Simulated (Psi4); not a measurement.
**C2H3Br (vinyl bromide): MN15/cc-pVDZ-DK (sfX2C, sweep point 1)**

What is the vertical electron affinity of C2H3Br (vinyl bromide) at MN15/cc-pVDZ-DK (sfX2C, sweep point 1)? The job is set up through a Python script.

Program for the calculation: Psi4 1.11.

### Step 1. The system as given

C2H3Br: 6 atoms, total charge 0, spin state singlet. As SMILES, `C=CBr`. The coordinates come from a PBE0-D4/def2-TZVP relaxation.

Bond lengths: C1–C2 1.319 Å, C2–Br3 1.881 Å, C1–H4 1.083 Å, C1–H5 1.084 Å, C2–H6 1.082 Å. Angles: C1–C2–Br3 123.4°, C1–C2–H6 124.1°, Br3–C2–H6 112.6°, C2–C1–H4 122.5°, C2–C1–H5 119.4°, H4–C1–H5 118.1°.

### Step 2. The energy at MN15/cc-pVDZ-DK (sfX2C, sweep point 1)

run.py

```python
import psi4

psi4.set_memory('1600 MB')
psi4.set_num_threads(1)
psi4.core.set_output_file('psi4.out', False)

mol = psi4.geometry("""
0 1
C     -1.04021864     0.39230714    -0.89384046
C      0.79018898     0.04864155     0.76184309
Br     2.27116734    -3.11683868     1.41128526
H     -1.82143142    -1.13995839    -2.00176799
H     -1.80542544     2.27267912    -1.17089320
H      1.60573808     1.54316925     1.89337330
units bohr
symmetry c1
""")

psi4.set_options({
    'basis': 'cc-pVDZ-DK',
    'puream': True,
    'scf_type': 'pk',
    'dft_radial_points': 99,
    'dft_spherical_points': 590,
    'relativistic': 'x2c',
})

energy_value, wavefunction = psi4.energy("mn15", molecule=mol, return_wfn=True)
print('E =', round(energy_value, 9))
```

Command:

```
python run.py
```

psi4.out:

```text
[...]
  Running in c1 symmetry.
[...]
  Nuclear repulsion =  145.186771132796622
[...]
  Multiplicity = 1
[...]
  Nalpha       = 25
  Nbeta        = 25
[...]
    Number of basis functions: 70
[...]
    WARNING: The X2C and Dirac Hamiltonians have substatially different eigenvalues!
             This is probably caused by the recontraction of the basis set.
[...]
   @RKS iter   1: -2685.52992830019866   -1.51206e+00   1.06943e-02 DIIS/ADIIS
[...]
   @RKS iter   9: -2685.76407037617446   -7.80938e-09   1.75762e-07 DIIS
[...]
    Orbital Energies [Eh]
    ---------------------
    Doubly Occupied:
       1A   -488.933086     2A    -63.089093     3A    -56.272988
       4A    -56.267267     5A    -56.267004     6A    -10.118693
       7A    -10.075865     8A     -8.575870     9A     -6.439055
      10A     -6.424234    11A     -6.423536    12A     -2.606799
      13A     -2.602777    14A     -2.602261    15A     -2.590522
      16A     -2.590516    17A     -0.883237    18A     -0.787698
      19A     -0.620188    20A     -0.521035    21A     -0.479493
      22A     -0.400779    23A     -0.383072    24A     -0.323135
      25A     -0.290754
[...]
  @RKS Final Energy: -2685.76407037617446
   => Energetics <=
    Nuclear Repulsion Energy =            145.1867711327966219
    One-Electron Energy =               -4015.2457965093558414
    Two-Electron Energy =                1245.6494297228782671
    DFT Exchange-Correlation Energy =     -61.3544747224936700
    Empirical Dispersion Energy =           0.0000000000000000
    VV10 Nonlocal Energy =                  0.0000000000000000
    Total Energy =                      -2685.7640703761744589
[...]
 Multipole Moments:
 ------------------------------------------------------------------------------------
     Multipole            Electronic (a.u.)      Nuclear  (a.u.)        Total (a.u.)
 ------------------------------------------------------------------------------------
 L = 1.  Multiply by 2.5417464519 to convert [e a0] to [Debye]
 Dipole X            :          6.0034321           -6.2451275           -0.2416954
 Dipole Y            :         -8.0945651            8.5521462            0.4575811
 Dipole Z            :          3.7649730           -3.8850681           -0.1200951
 Magnitude           :                                                    0.5312438
[...]
```

The script printed:

```text
E = -2685.764070376
```

Run time: 29 s. Hardware: 1 thread of Intel Xeon at 2.70GHz, shared host; peak memory 1.2 GiB.

### Step 3. The doublet anion at the same level

job.py

```python
import psi4

psi4.set_memory('1600 MB')
psi4.set_num_threads(1)
psi4.core.set_output_file('run.log', False)

mol = psi4.geometry("""
-1 2
C     -1.04021864     0.39230714    -0.89384046
C      0.79018898     0.04864155     0.76184309
Br     2.27116734    -3.11683868     1.41128526
H     -1.82143142    -1.13995839    -2.00176799
H     -1.80542544     2.27267912    -1.17089320
H      1.60573808     1.54316925     1.89337330
units bohr
symmetry c1
""")

psi4.set_options({
    'reference': 'uks',
    'puream': True,
    'scf_type': 'pk',
    'dft_radial_points': 99,
    'dft_spherical_points': 590,
    'maxiter': 100,
    'relativistic': 'x2c',
})

energy_value, wavefunction = psi4.energy("mn15/cc-pVDZ-DK", molecule=mol, return_wfn=True)
print(f'mn15/cc-pVDZ-DK energy: {energy_value:.10f} Eh')
for k, v in sorted(psi4.core.scalar_variables().items()):
    print(f'{k:45s} {v:18.10f}')
```

Command:

```
python job.py
```

run.log:

```text
[...]
  Running in c1 symmetry.
[...]
  Nuclear repulsion =  145.186771132796622
[...]
  Multiplicity = 2
[...]
  Nalpha       = 26
  Nbeta        = 25
[...]
    Number of basis functions: 70
[...]
    WARNING: The X2C and Dirac Hamiltonians have substatially different eigenvalues!
             This is probably caused by the recontraction of the basis set.
[...]
   @UKS iter   1: -2685.23276821086938   -1.21490e+00   1.34801e-02 ADIIS/DIIS
[...]
   @UKS iter  10: -2685.67687940583892   -8.91123e-09   2.74672e-07 DIIS
[...]
   @S^2 Observed:                7.527729655E-01
[...]
    Orbital Energies [Eh]
    ---------------------
    Alpha Occupied:
       1A   -488.710846     2A    -62.866300     3A    -56.049380
       4A    -56.045049     5A    -56.044752     6A     -9.818955
       7A     -9.778489     8A     -8.352171     9A     -6.212934
      10A     -6.202004    11A     -6.201226    12A     -2.381316
      13A     -2.378193    14A     -2.377570    15A     -2.368921
      16A     -2.368920    17A     -0.641790    18A     -0.528659
      19A     -0.364248    20A     -0.262069    21A     -0.218658
      22A     -0.154692    23A     -0.152155    24A     -0.106858
      25A     -0.057717    26A      0.150016
    Alpha Virtual:
[...]
  @UKS Final Energy: -2685.67687940583892
   => Energetics <=
    Nuclear Repulsion Energy =            145.1867711327966219
    One-Electron Energy =               -4027.0596600139242582
    Two-Electron Energy =                1257.7320154518004074
    DFT Exchange-Correlation Energy =     -61.5360059765115963
    Empirical Dispersion Energy =           0.0000000000000000
    VV10 Nonlocal Energy =                  0.0000000000000000
    Total Energy =                      -2685.6768794058389176
[...]
 Multipole Moments:
 ------------------------------------------------------------------------------------
     Multipole            Electronic (a.u.)      Nuclear  (a.u.)        Total (a.u.)
 ------------------------------------------------------------------------------------
 L = 1.  Multiply by 2.5417464519 to convert [e a0] to [Debye]
 Dipole X            :          7.4083162           -6.2451275            1.1631887
 Dipole Y            :         -9.8971969            8.5521462           -1.3450507
 Dipole Z            :          4.6679249           -3.8850681            0.7828568
 Magnitude           :                                                    1.9429447
[...]
```

The script printed:

```text
mn15/cc-pVDZ-DK energy: -2685.6768794058 Eh
CURRENT ENERGY                                  -2685.6768794058
CURRENT REFERENCE ENERGY                        -2685.6768794058
DD SOLVATION ENERGY                                 0.0000000000
DFT FUNCTIONAL TOTAL ENERGY                     -2685.6768794058
DFT TOTAL ENERGY                                -2685.6768794058
DFT VV10 ENERGY                                     0.0000000000
DFT XC ENERGY                                     -61.5360059765
GRID ELECTRONS ALPHA                               25.9999998257
GRID ELECTRONS BETA                                24.9999998558
GRID ELECTRONS TOTAL                               50.9999996814
NUCLEAR REPULSION ENERGY                          145.1867711328
ONE-ELECTRON ENERGY                             -4027.0596600139
PCM POLARIZATION ENERGY                             0.0000000000
PE ENERGY                                           0.0000000000
SCF ITERATION ENERGY                            -2685.6768794058
SCF ITERATIONS                                     10.0000000000
SCF TOTAL ENERGY                                -2685.6768794058
TWO-ELECTRON ENERGY                              1257.7320154518
XC GRID RADIAL POINTS                              99.0000000000
XC GRID SPHERICAL POINTS                          590.0000000000
XC GRID TOTAL POINTS                           328608.0000000000
```

It took 43 s on 1 thread of Intel Xeon at 2.70GHz, shared host; peak memory 1.3 GiB.

### Step 4. Summary of results

At MN15/cc-pVDZ-DK (sfX2C, sweep point 1):

| quantity | value |
| --- | --- |
| singlet C2H3Br: total energy | -2685.76407 Eh |
| singlet C2H3Br: dipole moment | 1.35 D |
| singlet C2H3Br: HOMO energy | -7.91 eV |
| singlet C2H3Br: LUMO energy | 0.68 eV |
| singlet C2H3Br: HOMO–LUMO gap | 8.59 eV |
| doublet anion: total energy | -2685.67688 Eh |
| doublet anion: HOMO energy (highest over α and β) | 4.08 eV |
| doublet anion: LUMO energy (lowest over α and β) | 7.68 eV |
| doublet anion: ⟨S²⟩ | 0.753 |
| vertical electron affinity (to the doublet anion) | -2.373 eV |

What this shows: The anion lies 2.37 eV (55 kcal/mol) above the neutral: the electron isn't bound at this level, and such a value depends on the basis. Without diffuse functions anions come out too high. The HOMO (doublet anion) lies at positive energy, 4.08 eV; only total energies tell whether the electron is bound.
